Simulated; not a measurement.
# MoRh: the cost of one run

Method: DFT PBE, scalar-relativistic, plane waves, PAW.

## 1. The system as given

It takes space group R-3m (No. 166, trigonal). Conventional cell: a = 3.475 Å, b = 3.475 Å, c = 8.640 Å, α = 90.00°, β = 90.00°, γ = 120.00°. Mo (site symmetry -3m) has 6 Rh at 2.47 Å as nearest neighbours. Rh (site symmetry -3m) is surrounded by 6 Mo at 2.47 Å.

Structure file:

```
Mo Rh
1.0
     1.73736    1.00306    2.87994
    -1.73736    1.00306    2.87994
     0.00000   -2.00612    2.87994
Mo Rh
1 1
Cartesian
  0.0000 0.0000 0.0000
  0.0000 0.0000 4.3199
```

This is candidate A: FeO type (R-3m, No. 166).

(A quick probe on a coarse mesh, which set the mesh and smearing, is not shown.)

## 3. Rough relaxation on the coarse mesh (candidate A)

File input.yaml:

```yaml
crystal:
  lattice:
    - [1.7373550739, 1.0030624196, 2.8799367401]
    - [-1.7373550739, 1.0030624196, 2.8799367401]
    - [0.0, -2.0061248392, 2.8799367401]
  atoms:
    - { symbol: Mo, position: [0.0, 0.0, 0.0] }
    - { symbol: Rh, position: [0.5, 0.5, 0.5] }
basis:
  ecutwfc: 420
kpoints:
  mp_grid: { grid: [6, 6, 6] }
hamiltonian:
  xc: pbe
scf:
  occupations: { method: gaussian, width: 0.1 }
  lower_state_search: "off"
output:
  forces: true
  stress: true
  eigenvalues: true
relax:
  adjacent_minimum: "off"
  f_tol: 0.04
  max_steps: 70
  cell: { stress_tol: 0.4 }
```

Started as:

```
$ dft run input.yaml --threads 1 --pin off --max-ram 2560MiB --backend cpu --events-out ev --progress --plain --runs-dir out
```

Q: Estimate wall time and peak memory on 1 thread of Arm Neoverse V1, shared host.

About 32 s, with a peak of 0.32 GiB.
